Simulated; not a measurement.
# k/cubic: the cell at several levels of theory, part 3 of 3

The system is k/cubic, cubic fluorite host, a generated structure that needn't be the ground state.

Plane waves. The steps go on from the part before.

**4. Relaxation with PBEsol**

It starts from the cell of step 2.

Contents of input.yaml:

```yaml
crystal:
  lattice:
    - [3.5529187852, -5.0369289333, 0.0]
    - [3.5529187852, 5.0369289333, 0.0]
    - [0.0, 0.0, 3.5703645017]
  atoms:
    - { symbol: Hf, position: [0.0, 0.5, 0.0] }
    - { symbol: O, position: [0.3667138922, 0.1201601144, 0.5] }
    - { symbol: O, position: [0.1201601144, 0.3667138922, 0.5] }
    - { symbol: Hf, position: [0.5, 0.5, 0.5] }
    - { symbol: O, position: [0.8800434226, 0.1199565774, 0.0] }
    - { symbol: O, position: [0.6257741627, 0.3742258373, 0.0] }
    - { symbol: Ti, position: [0.0, 0.0, 0.5] }
    - { symbol: O, position: [0.3742258373, 0.6257741627, 0.0] }
    - { symbol: O, position: [0.1199565774, 0.8800434226, 0.0] }
    - { symbol: Hf, position: [0.5, 0.0, 0.0] }
    - { symbol: O, position: [0.8798398856, 0.6332861078, 0.5] }
    - { symbol: O, position: [0.6332861078, 0.8798398856, 0.5] }
kpoints:
  mp_grid: { grid: [4, 4, 6] }
hamiltonian:
  xc: pbesol
scf:
  occupations: { method: fermi_dirac, width: 0.02 }
relax:
  f_tol: 0.005
  cell: {}
```

What it wrote:

```text
Engine: dft, x86_64-unknown-linux-gnu
Pseudopotentials: kind: paw
Pseudopotential: Hf, paw, valence charge 26, recommended cutoff 420 eV (normal), Hf.paw
Pseudopotential: O, paw, valence charge 6, recommended cutoff 420 eV (normal), O.paw
Pseudopotential: Ti, paw, valence charge 12, recommended cutoff 420 eV (normal), Ti.paw
Functional definition: PBEsol
  exchange = pbesol_x
  correlation = pbesol_c
Crystal: 12 atoms, lattice volume = 127.789 Å³
Basis set: ecut = 420 eV, 2481 PW (Γ), exchange–correlation on 90×90×48 points (8 copies of the dense FFT grid, shifted against one another)
Bands: 83, of which v1, the nominal top of the filled ones, is band 69 counted from 1 (68 counted from 0)
Symmetry: 8 space group operations
Space group: Cmmm (ITA 65), of the structure as read, at distance tolerance 5.0e-5 Å
k-points: 28 of 96
Non-local potential: Hf, projectors of the file, l = 0: 3, l = 1: 2, l = 2: 2, l = 3: 3
Non-local potential: O, projectors of the file, l = 0: 2, l = 1: 2, l = 2: 1
Non-local potential: Ti, projectors of the file, l = 0: 3, l = 1: 2, l = 2: 3, l = 3: 1
PAW form: soft (Blöchl's): semilocal exchange-correlation on the pseudo side does not see the compensation charge
PAW frozen core: Hf, regenerated for the run's functional, and the local potential with it (the file was generated under x = pbe(κ = 0.804, μ = 0.2195149727645171), c = pbe(β = 0.06672455060314922))
PAW frozen core: O, regenerated for the run's functional, and the local potential with it (the file was generated under x = pbe(κ = 0.804, μ = 0.2195149727645171), c = pbe(β = 0.06672455060314922))
PAW frozen core: Ti, regenerated for the run's functional, and the local potential with it (the file was generated under x = pbe(κ = 0.804, μ = 0.2195149727645171), c = pbe(β = 0.06672455060314922))
PAW one-centre angular grid: Hf, 590 points (default); XC on 64 Gauss nodes
PAW one-centre angular grid: O, 110 points (default); XC on 64 Gauss nodes
PAW one-centre angular grid: Ti, 590 points (default); XC on 64 Gauss nodes
Initial density: superposition of atomic densities (neutral atoms: chi_scale 0, normalization atom), corrected by the library's trained network
Initial wavefunctions: pseudopotential atomic-orbital guess
Functional: x = pbesol(κ = 0.804, μ = 0.12345679012345678), c = pbesol(β = 0.046)
SCF iter   1: F=—  HF=-53774.020603 eV  |F-HF|=—  |Δ(HF+E_count)|=         —  Δρ=1.89e-2  dr2=3.93e-1  ethr=1.77e-3  ⟨swp⟩=5.7  Hψ=7234  notcnv=0  defer=82
preconditioner: auto → Resta (q_TF=auto, 2.763 Å⁻¹)  ε∞=5.9  [insulator: Δε(μ)=1.388 eV  Ē_g=16.964 eV  σ=0.020 eV  W_gap=1.00  n_scr=48 (ndim 8)  ℏωp=37.5 eV  f_vac=0.054  D(μ)=0.00/eV (n_scr^D=0)  ε∞_Penn≈5.9]
SCF iter   2: F=—  HF=-53773.945935 eV  |F-HF|=—  |Δ(HF+E_count)|=   7.47e-2  Δρ=7.34e-3  dr2=7.13e-2  ethr=2.85e-4  ⟨swp⟩=2.0  Hψ=4267  notcnv=0  defer=194
SCF iter   3: F=—  HF=-53773.935511 eV  |F-HF|=—  |Δ(HF+E_count)|=   1.04e-2  Δρ=2.10e-3  dr2=4.80e-3  ethr=5.16e-5  ⟨swp⟩=3.2  Hψ=4335  notcnv=0  defer=196
SCF iter   4: F=—  HF=-53773.935017 eV  |F-HF|=—  |Δ(HF+E_count)|=   4.93e-4  Δρ=9.95e-4  dr2=9.98e-4  ethr=3.48e-6  ⟨swp⟩=2.0  Hψ=2881  notcnv=0  defer=196
SCF iter   5: F=—  HF=-53773.935516 eV  |F-HF|=—  |Δ(HF+E_count)|=   4.99e-4  Δρ=3.40e-4  dr2=1.62e-4  ethr=7.23e-7  ⟨swp⟩=2.0  Hψ=2964  notcnv=0  defer=196
SCF iter   6: F=—  HF=-53773.935009 eV  |F-HF|=—  |Δ(HF+E_count)|=   5.08e-4  Δρ=1.09e-4  dr2=2.16e-5  ethr=1.17e-7  ⟨swp⟩=2.0  Hψ=3593  notcnv=0  defer=196
SCF iter   7: F=—  HF=-53773.935227 eV  |F-HF|=—  |Δ(HF+E_count)|=   2.18e-4  Δρ=6.10e-5  dr2=4.93e-6  ethr=1.56e-8  ⟨swp⟩=2.0  Hψ=3731  notcnv=0  defer=195
SCF iter   8: F=—  HF=-53773.935226 eV  |F-HF|=—  |Δ(HF+E_count)|=   1.29e-6  Δρ=2.10e-5  dr2=5.84e-7  ethr=3.58e-9  ⟨swp⟩=2.1  Hψ=4063  notcnv=0  defer=195
SCF iter   9: F=—  HF=-53773.935226 eV  |F-HF|=—  |Δ(HF+E_count)|=   3.78e-7  Δρ=1.27e-5  dr2=1.84e-7  ethr=7.25e-11  ⟨swp⟩=5.0  Hψ=8944  notcnv=0
SCF iter  10: F=-53773.935226 eV  HF=-53773.935226 eV  |F-HF|=7.21e-8  |Δ(HF+E_count)|=   7.66e-8  Δρ=7.85e-6  dr2=6.56e-8  ethr=7.25e-11  ⟨swp⟩=4.9  Hψ=8020  notcnv=0
SCF 1 converged in 10 iterations: F = -53773.935226 eV  dr2 = 6.56e-8
relax step   1: F+E_penalty+E_count = -53773.93522605 eV  Δ(F+E_penalty+E_count) = +0.000e0 eV  max|allowed force component| = 1.825e-2 eV/Å  Δτ_max = 0.0000 Å  P = -7.944 GPa  Ω = 127.789 Å³  (10 SCF iters, dr2 threshold 1.00e-7 eV, accepted)
Crystal: 12 atoms, lattice volume = 123.396 Å³
Basis set: ecut = 420 eV, 2449 PW (Γ), exchange–correlation on 90×90×48 points (8 copies of the dense FFT grid, shifted against one another)
Initial density: handed on by an earlier stage of this run
Initial wavefunctions: those handed on with the density
iter 1 solved again at ethr=4.69e-5 eV; its pass at ethr=3.10e-3 eV (dr2=6.47e-2 eV) is discarded
SCF iter   1: F=—  HF=-53774.070430 eV  |F-HF|=—  |Δ(HF+E_count)|=         —  Δρ=6.27e-3  dr2=6.60e-2  ethr=4.69e-5  ⟨swp⟩=4.1  Hψ=9304  notcnv=0
preconditioner: auto → Resta (q_TF=auto, 2.780 Å⁻¹)  ε∞=5.9  [insulator: Δε(μ)=1.809 eV  Ē_g=17.233 eV  σ=0.020 eV  W_gap=1.00  n_scr=48 (ndim 8)  ℏωp=38.1 eV  f_vac=0.047  D(μ)=0.00/eV (n_scr^D=0)  ε∞_Penn≈5.9]
SCF iter   2: F=—  HF=-53774.060244 eV  |F-HF|=—  |Δ(HF+E_count)|=   1.02e-2  Δρ=3.09e-3  dr2=1.40e-2  ethr=4.69e-5  ⟨swp⟩=3.1  Hψ=3715  notcnv=0
SCF iter   3: F=—  HF=-53774.058353 eV  |F-HF|=—  |Δ(HF+E_count)|=   1.89e-3  Δρ=1.46e-3  dr2=4.48e-3  ethr=1.01e-5  ⟨swp⟩=2.3  Hψ=4533  notcnv=0
SCF iter   4: F=—  HF=-53774.058013 eV  |F-HF|=—  |Δ(HF+E_count)|=   3.40e-4  Δρ=9.35e-4  dr2=1.36e-3  ethr=3.24e-6  ⟨swp⟩=2.0  Hψ=3164  notcnv=0
SCF iter   5: F=—  HF=-53774.056246 eV  |F-HF|=—  |Δ(HF+E_count)|=   1.77e-3  Δρ=2.71e-4  dr2=1.32e-4  ethr=9.83e-7  ⟨swp⟩=2.4  Hψ=4135  notcnv=0
SCF iter   6: F=—  HF=-53774.056489 eV  |F-HF|=—  |Δ(HF+E_count)|=   2.43e-4  Δρ=1.16e-4  dr2=1.70e-5  ethr=9.56e-8  ⟨swp⟩=2.0  Hψ=4249  notcnv=0
SCF iter   7: F=—  HF=-53774.056490 eV  |F-HF|=—  |Δ(HF+E_count)|=   1.25e-6  Δρ=4.15e-5  dr2=2.08e-6  ethr=1.23e-8  ⟨swp⟩=2.0  Hψ=4228  notcnv=0
SCF iter   8: F=-53774.056491 eV  HF=-53774.056491 eV  |F-HF|=2.80e-7  |Δ(HF+E_count)|=   9.23e-7  Δρ=2.13e-5  dr2=4.99e-7  ethr=8.70e-10  ⟨swp⟩=4.9  Hψ=8406  notcnv=0
SCF 2 converged in 8 iterations: F = -53774.056491 eV  dr2 = 4.99e-7
relax step   2: F+E_penalty+E_count = -53774.05649108 eV  Δ(F+E_penalty+E_count) = -1.213e-1 eV  max|allowed force component| = 1.518e-1 eV/Å  Δτ_max = 0.0042 Å  P = +1.132 GPa  Ω = 123.396 Å³  energy of the carried Pulay correction = +2.572e-2 eV  (8 SCF iters, dr2 threshold 1.20e-6 eV, accepted)
Crystal: 12 atoms, lattice volume = 123.878 Å³
iter 1 solved again at ethr=1.32e-6 eV; its pass at ethr=3.10e-3 eV (dr2=1.82e-3 eV) is discarded
SCF iter   1: F=—  HF=-53774.057983 eV  |F-HF|=—  |Δ(HF+E_count)|=         —  Δρ=9.50e-4  dr2=1.69e-3  ethr=1.32e-6  ⟨swp⟩=2.1  Hψ=9384  notcnv=0
preconditioner: auto → Resta (q_TF=auto, 2.778 Å⁻¹)  ε∞=5.9  [insulator: Δε(μ)=1.658 eV  Ē_g=17.161 eV  σ=0.020 eV  W_gap=1.00  n_scr=48 (ndim 8)  ℏωp=38.0 eV  f_vac=0.052  D(μ)=0.00/eV (n_scr^D=0)  ε∞_Penn≈5.9]
SCF iter   2: F=—  HF=-53774.058248 eV  |F-HF|=—  |Δ(HF+E_count)|=   2.65e-4  Δρ=4.76e-4  dr2=2.99e-4  ethr=1.23e-6  ⟨swp⟩=2.1  Hψ=3202  notcnv=0
SCF iter   3: F=—  HF=-53774.057887 eV  |F-HF|=—  |Δ(HF+E_count)|=   3.61e-4  Δρ=2.47e-4  dr2=1.12e-4  ethr=2.16e-7  ⟨swp⟩=2.0  Hψ=4304  notcnv=0
SCF iter   4: F=—  HF=-53774.057861 eV  |F-HF|=—  |Δ(HF+E_count)|=   2.54e-5  Δρ=8.39e-5  dr2=1.14e-5  ethr=8.13e-8  ⟨swp⟩=2.0  Hψ=3488  notcnv=0
SCF iter   5: F=—  HF=-53774.057860 eV  |F-HF|=—  |Δ(HF+E_count)|=   1.02e-6  Δρ=3.77e-5  dr2=1.91e-6  ethr=8.27e-9  ⟨swp⟩=2.0  Hψ=4220  notcnv=0
SCF iter   6: F=-53774.057861 eV  HF=-53774.057861 eV  |F-HF|=3.44e-7  |Δ(HF+E_count)|=   1.10e-6  Δρ=1.54e-5  dr2=2.79e-7  ethr=8.70e-10  ⟨swp⟩=4.8  Hψ=8300  notcnv=0
SCF 3 converged in 6 iterations: F = -53774.057861 eV  dr2 = 2.79e-7
relax step   3: F+E_penalty+E_count = -53774.05786093 eV  Δ(F+E_penalty+E_count) = -1.370e-3 eV  max|allowed force component| = 2.244e-2 eV/Å  Δτ_max = 0.0067 Å  P = -0.047 GPa  Ω = 123.878 Å³  energy of the carried Pulay correction = +2.286e-2 eV  (6 SCF iters, dr2 threshold 1.20e-6 eV, accepted)
[... 8 lines left out ...]
relax step   4: F+E_penalty+E_count = -53774.05797924 eV  Δ(F+E_penalty+E_count) = -1.183e-4 eV  max|allowed force component| = 3.067e-3 eV/Å  Δτ_max = 0.0011 Å  P = -0.019 GPa  Ω = 123.868 Å³  energy of the carried Pulay correction = +2.292e-2 eV  (4 SCF iters, dr2 threshold 3.15e-8 eV, accepted)
[... 8 lines left out ...]
relax step   5: F+E_penalty+E_count = -53774.05803989 eV  Δ(F+E_penalty+E_count) = -6.066e-5 eV  max|allowed force component| = 5.349e-4 eV/Å  Δτ_max = 0.0002 Å  P = -0.000 GPa  Ω = 123.859 Å³  energy of the carried Pulay correction = +2.297e-2 eV  (4 SCF iters, dr2 threshold 1.03e-8 eV, accepted)
[... 12 lines left out ...]
relax step   6: F+E_penalty+E_count = -53774.03803001 eV  Δ(F+E_penalty+E_count) = +2.001e-2 eV  max|allowed force component| = 1.092e-3 eV/Å  Δτ_max = 0.0000 Å  P = -0.285 GPa  Ω = 123.859 Å³  stress off target by 2.89e-1 GPa  SCF on the basis re-selected at this cell (its energy is not comparable with the rows above)  (8 SCF iters)
[... 10 lines left out ...]
relax step   7: F+E_penalty+E_count = -53774.03892240 eV  Δ(F+E_penalty+E_count) = -8.924e-4 eV  max|allowed force component| = 1.883e-4 eV/Å  Δτ_max = 0.0002 Å  P = -0.004 GPa  Ω = 123.728 Å³  energy of the carried Pulay correction = +7.744e-4 eV  (5 SCF iters, dr2 threshold 2.08e-7 eV, accepted)
iter 1 solved again at ethr=1.91e-8 eV; its pass at ethr=3.10e-3 eV (dr2=2.63e-5 eV) is discarded
SCF iter   1: F=—  HF=-53774.038239 eV  |F-HF|=—  |Δ(HF+E_count)|=         —  Δρ=1.13e-5  dr2=1.06e-7  ethr=1.91e-8  ⟨swp⟩=4.0  Hψ=14848  notcnv=0
preconditioner: auto → Resta (q_TF=auto, 2.778 Å⁻¹)  ε∞=5.9  [insulator: Δε(μ)=1.683 eV  Ē_g=17.175 eV  σ=0.020 eV  W_gap=1.00  n_scr=48 (ndim 8)  ℏωp=38.1 eV  f_vac=0.052  D(μ)=0.00/eV (n_scr^D=0)  ε∞_Penn≈5.9]
SCF iter   2: F=—  HF=-53774.038435 eV  |F-HF|=—  |Δ(HF+E_count)|=   1.96e-4  Δρ=7.01e-6  dr2=5.46e-8  ethr=7.70e-11  ⟨swp⟩=2.3  Hψ=4285  notcnv=0
SCF iter   3: F=—  HF=-53774.038435 eV  |F-HF|=—  |Δ(HF+E_count)|=   3.44e-8  Δρ=4.23e-6  dr2=2.44e-8  ethr=3.96e-11  ⟨swp⟩=2.0  Hψ=3611  notcnv=0
SCF iter   4: F=—  HF=-53774.038435 eV  |F-HF|=—  |Δ(HF+E_count)|=   1.73e-9  Δρ=1.68e-6  dr2=2.51e-9  ethr=1.77e-11  ⟨swp⟩=2.0  Hψ=3913  notcnv=0
SCF iter   5: F=—  HF=-53774.038435 eV  |F-HF|=—  |Δ(HF+E_count)|=   1.32e-9  Δρ=8.71e-7  dr2=5.79e-10  ethr=1.82e-12  ⟨swp⟩=2.0  Hψ=3536  notcnv=0
SCF iter   6: F=—  HF=-53774.038435 eV  |F-HF|=—  |Δ(HF+E_count)|=  5.97e-10  Δρ=5.70e-7  dr2=4.04e-10  ethr=1.00e-12  ⟨swp⟩=2.1  Hψ=3639  notcnv=0
SCF iter   7: F=-53774.038435 eV  HF=-53774.038435 eV  |F-HF|=0.00e0  |Δ(HF+E_count)|=  2.91e-11  Δρ=9.77e-8  dr2=6.72e-12  ethr=1.00e-12  ⟨swp⟩=3.4  Hψ=9392  notcnv=0
SCF 8 converged in 7 iterations: F = -53774.038435 eV  dr2 = 6.72e-12
relax step   8: F+E_penalty+E_count = -53774.03843501 eV  Δ(F+E_penalty+E_count) = +4.874e-4 eV  max|allowed force component| = 2.141e-4 eV/Å  Δτ_max = 0.0000 Å  P = -0.009 GPa  Ω = 123.728 Å³  stress off target by 1.62e-2 GPa  SCF on the basis re-selected at this cell (its energy is not comparable with the rows above)  (7 SCF iters)
basis re-selected at this cell: Δ(F+E_penalty+E_count) = +4.874e-4 eV, ΔP = -0.005 GPa vs the last step (what re-selecting the basis moved, of the pressure what is left beyond the Pulay correction that the steps carried, after the strain that the cell walked since its last selection, with what the two solves' SCF thresholds leave and, on support functions, any second-order correction that the steps lacked; it is no measure of the basis error at this ecutwfc). This SCF's stress stands 1.62e-2 GPa from its target on what of the cell is left free (relax.cell.stress_tol is 5.00e-2 GPa) and its largest allowed force component is 2.14e-4 eV/Å (relax.f_tol is 5.00e-3 eV/Å): within both
SCF converged after 7 iterations
Free energy (F): -53774.038435 eV
Harris-Foulkes:  -53774.038435 eV  (|F-HF|=0.00e0)
Internal energy: -53774.038435 eV  (E = F + TS)
E sigma→0 (E₀):  -53774.038435 eV
Fermi energy:    16.231261 eV
--- Per-component energies (eV) ---
  E_band       = 16.311525
  E_kinetic    = 2939.148922
  E_local      = -19069.184270  (includes V_loc(G=0)·N_el)
  E_nonlocal   = -3321.547674
  E_hartree    = 8661.620051
  E_xc         = -1575.845946
  E_vxc        = -1672.110916  (∫ρ·V_xc dr)
  E_paw        = -22657.620543  (= ΣΔE_a)
  E_vpaw       = 3816.746105  (= ΣTr[D̂ρ^β])
  E_aug_tail   = 0.019379  (compensation charges beyond the density's cutoff)
  E_ewald      = -18754.803316
  E_core_change = 4.174962  (= ΣΔE_core)
  E_smearing   = -0.000000  (= −TS)
  E_closure    = -0.000000  (closes the sum)
  Σ components = -53774.038435   (vs F -53774.038435, Δ=0.00e0)
--- Forces (eV/Å), atoms counted from 1 ---
  atom   1  Hf    -0.00000000     0.00000000     0.00000000
  atom   2  O     -0.00006446    -0.00005636     0.00000000
  atom   3  O     -0.00006446     0.00005636     0.00000000
  atom   4  Hf    -0.00000000     0.00000000     0.00000000
  atom   5  O      0.00000000     0.00006968     0.00000000
  atom   6  O     -0.00000000    -0.00021409     0.00000000
  atom   7  Ti     0.00000000     0.00000000     0.00000000
  atom   8  O      0.00000000     0.00021409    -0.00000000
  atom   9  O     -0.00000000    -0.00006968    -0.00000000
  atom  10  Hf    -0.00000000     0.00000000     0.00000000
  atom  11  O      0.00006446    -0.00005636    -0.00000000
  atom  12  O      0.00006446     0.00005636    -0.00000000
  max |Σ_I F_I| component: 4.16e-17 eV/Å
--- Stress (GPa, compression-positive) ---
       -0.006006      -0.000000      -0.000000
       -0.000000      -0.006151      -0.000000
       -0.000000      -0.000000      -0.016159
  P = ⅓ Tr σ = -0.0094 GPa (-0.094 kbar)
--- Band table (eV; the first three rows and the last of 28) ---
  k-point 0: bands = ["-45.8061", "-45.5619", "-45.5556", "-41.8912", "-18.2138", "-18.2050", "-18.0932", "-14.8581", "-14.6562", "-14.4777", "-14.4568", "-14.2849", "-14.2628", "-14.2125", "-14.2120", "-14.2091", "-3.7490", "-2.5199", "-2.3241", "-1.6680", "-1.5166", "-1.3763", "-1.3001", "-0.4013", "4.3076", "4.3243", "4.3255", "4.3396", "4.3433", "4.3503", "4.3788", "4.5550", "4.5584", "4.5655", "4.5683", "4.5819", "4.5860", "4.5958", "4.5963", "4.5987", "4.6040", "4.6073", "4.6147", "4.6167", "4.7457", "8.4369", "9.5782", "9.5916", "9.6127", "10.6990", "10.7044", "10.7284", "10.7540", "11.4851", "11.5172", "12.1010", "12.1485", "12.2844", "12.3816", "13.0950", "13.2774", "13.2827", "13.4073", "13.5849", "13.6315", "14.6491", "14.6654", "14.6747", "15.3792", "17.0664", "17.1053", "18.6925", "18.9826", "19.0039", "19.0315", "19.2797", "19.7464", "20.2418", "20.5340", "20.9176", "21.3694", "22.3912", "23.1035"]
  k-point 1: bands = ["-45.8045", "-45.5604", "-45.5541", "-41.8901", "-18.2121", "-18.1996", "-18.1167", "-14.8122", "-14.6319", "-14.5552", "-14.4560", "-14.2973", "-14.2964", "-14.2873", "-14.2690", "-14.2069", "-3.4911", "-2.3589", "-2.1220", "-1.6526", "-1.5868", "-1.4747", "-1.3622", "-0.5689", "4.3144", "4.3241", "4.3288", "4.3393", "4.3416", "4.3425", "4.3689", "4.5562", "4.5628", "4.5686", "4.5763", "4.5806", "4.5824", "4.5902", "4.5944", "4.5973", "4.6004", "4.6069", "4.6076", "4.6088", "4.7022", "8.7546", "9.7365", "9.8140", "10.0304", "10.3491", "10.4190", "10.8089", "10.9301", "11.1880", "11.4527", "11.5217", "11.5643", "12.8722", "13.0896", "13.1335", "13.1864", "13.2486", "13.4946", "13.7757", "13.8981", "14.0114", "14.1084", "14.6854", "15.2396", "17.2093", "17.3605", "18.7844", "18.9564", "19.0300", "19.3592", "19.5450", "19.9247", "20.4465", "20.4945", "20.5769", "22.0343", "22.4480", "23.1437"]
  k-point 2: bands = ["-45.8013", "-45.5576", "-45.5511", "-41.8879", "-18.2086", "-18.1888", "-18.1633", "-14.7058", "-14.6966", "-14.5784", "-14.4758", "-14.4576", "-14.4386", "-14.3238", "-14.2870", "-14.1956", "-2.8770", "-2.0562", "-1.7478", "-1.7104", "-1.7077", "-1.6679", "-1.4629", "-0.8820", "4.3200", "4.3226", "4.3309", "4.3336", "4.3385", "4.3477", "4.3538", "4.5556", "4.5567", "4.5742", "4.5772", "4.5780", "4.5830", "4.5871", "4.5897", "4.5946", "4.5964", "4.5998", "4.6047", "4.6094", "4.6438", "9.4928", "9.8140", "9.9384", "10.0364", "10.0823", "10.1845", "10.5313", "10.8770", "11.5136", "11.7596", "11.7989", "11.9844", "12.4082", "12.5605", "12.6350", "12.7775", "13.0359", "13.7677", "13.8317", "14.0782", "14.4423", "14.5170", "14.6410", "14.7838", "17.2654", "17.6928", "18.8543", "18.8788", "19.1402", "19.6977", "19.9576", "20.0909", "20.2490", "20.4856", "20.6641", "22.5435", "22.6839", "22.9472"]
  k-point 27: bands = ["-45.7997", "-45.5561", "-45.5496", "-41.8868", "-18.2082", "-18.1887", "-18.1850", "-14.9023", "-14.7129", "-14.6722", "-14.4502", "-14.3929", "-14.3795", "-14.2975", "-14.2893", "-14.1888", "-2.5801", "-2.3952", "-1.7884", "-1.5665", "-1.5640", "-1.4863", "-1.3197", "-1.2277", "4.3144", "4.3194", "4.3308", "4.3344", "4.3473", "4.3507", "4.3508", "4.5575", "4.5602", "4.5728", "4.5761", "4.5787", "4.5799", "4.5828", "4.5852", "4.5960", "4.6041", "4.6083", "4.6119", "4.6121", "4.6171", "8.4284", "8.4545", "10.6646", "10.6676", "10.7055", "10.7302", "11.3393", "11.5009", "11.5097", "11.6797", "12.0688", "12.1273", "12.3183", "12.3823", "13.1921", "13.2628", "13.3174", "13.3779", "13.4962", "13.5683", "13.6443", "13.7207", "15.3642", "15.3829", "17.2139", "17.3555", "18.4761", "18.6976", "18.7995", "19.2380", "19.3941", "20.1010", "20.5005", "20.5400", "20.7319", "22.2586", "22.8315", "22.8504"]
--- Relaxed structure (6 steps of the walk, 6 accepted, 2 SCFs on fresh bases) ---
  F+E_penalty+E_count = -53774.03843501 eV   max|allowed force component| = 2.141e-4 eV/Å   (the final SCF, on the basis selected at the relaxed cell)
  cell:  # Å, volume = 123.7284 Å³
    - [3.5143773694889284, -4.983238859211769, 0.0]
    - [3.5143773694889284, 4.983238859211769, 0.0]
    - [0.0, 0.0, 3.532476762831286]
  atoms:
    - { symbol: Hf, position: [0.0, 0.5, 0.0] }
    - { symbol: O, position: [0.36630455215286994, 0.11993743830703642, 0.5000000000000001] }
    - { symbol: O, position: [0.11993743830703642, 0.36630455215286994, 0.5000000000000001] }
    - { symbol: Hf, position: [0.5, 0.5, 0.5000000000000001] }
    - { symbol: O, position: [0.880311604091889, 0.11968839590811098, 0.0] }
    - { symbol: O, position: [0.6257582280293933, 0.3742417719706067, 0.0] }
    - { symbol: Ti, position: [-4.223256827795747e-21, 2.9517644787895572e-21, 0.5000000000000001] }
    - { symbol: O, position: [0.3742417719706067, 0.6257582280293933, 0.0] }
    - { symbol: O, position: [0.11968839590811098, 0.880311604091889, 0.0] }
    - { symbol: Hf, position: [0.5, 0.0, 0.0] }
    - { symbol: O, position: [0.8800625616929636, 0.6336954478471302, 0.5000000000000001] }
    - { symbol: O, position: [0.6336954478471302, 0.8800625616929636, 0.5000000000000001] }
```

Wall time 15 s (1 × NVIDIA H100 80GB HBM3 with 2 threads of AMD EPYC 7R13 (Zen 3), shared host); peak host memory 1.1 GiB.

Step by step:

```
step  energy change (meV/atom)  largest force (eV/Å)  pressure (GPa)  volume (Å³/atom)
   1                       0.0                0.0182           -7.94            10.649
   2                     -10.1                0.1518            1.13            10.283
   3                     -10.2                0.0224           -0.05            10.323
   4                     -10.2                0.0031           -0.02            10.322
   5                     -10.2                0.0005            0.00            10.322
   6                      -8.6                0.0011           -0.29            10.322
   7                      -8.6                0.0002            0.00            10.311
   8                      -8.6                0.0002           -0.01            10.311
```

Step 6 solves the same cell on a plane-wave basis chosen anew, so the energy can jump there without a move.

The table lists every geometry solved, with passes on a fresh basis, whose energies don't compare exactly with the rows above.

|  | before | after | change |
| --- | --- | --- | --- |
| a (Å) | 7.106 | 7.029 | -1.08 % |
| b (Å) | 10.074 | 9.966 | -1.07 % |
| c (Å) | 3.570 | 3.532 | -1.06 % |
| volume (Å³/atom) | 10.649 | 10.311 | -3.18 % |
| shortest distance (Å) | 2.129 | 2.104 | -1.19 % |
| space group | Cmmm | Cmmm | same |

**5. Results**

What follows sums up all 3 parts.

```
 level  a (Å)   b (Å)  c (Å)  volume (Å³/atom)  space group  SCF geometries
   PBE  7.106  10.074  3.570            10.649         Cmmm               8
r2SCAN  7.052   9.996  3.543            10.406         Cmmm               5
PBEsol  7.029   9.966  3.532            10.311         Cmmm               8
```

From the start to the first minimum the volume moved by +3.4 %. PBEsol gives the smallest cell and PBE the largest; they differ by 3.3 % in volume, a mean of 1.1 % in length.
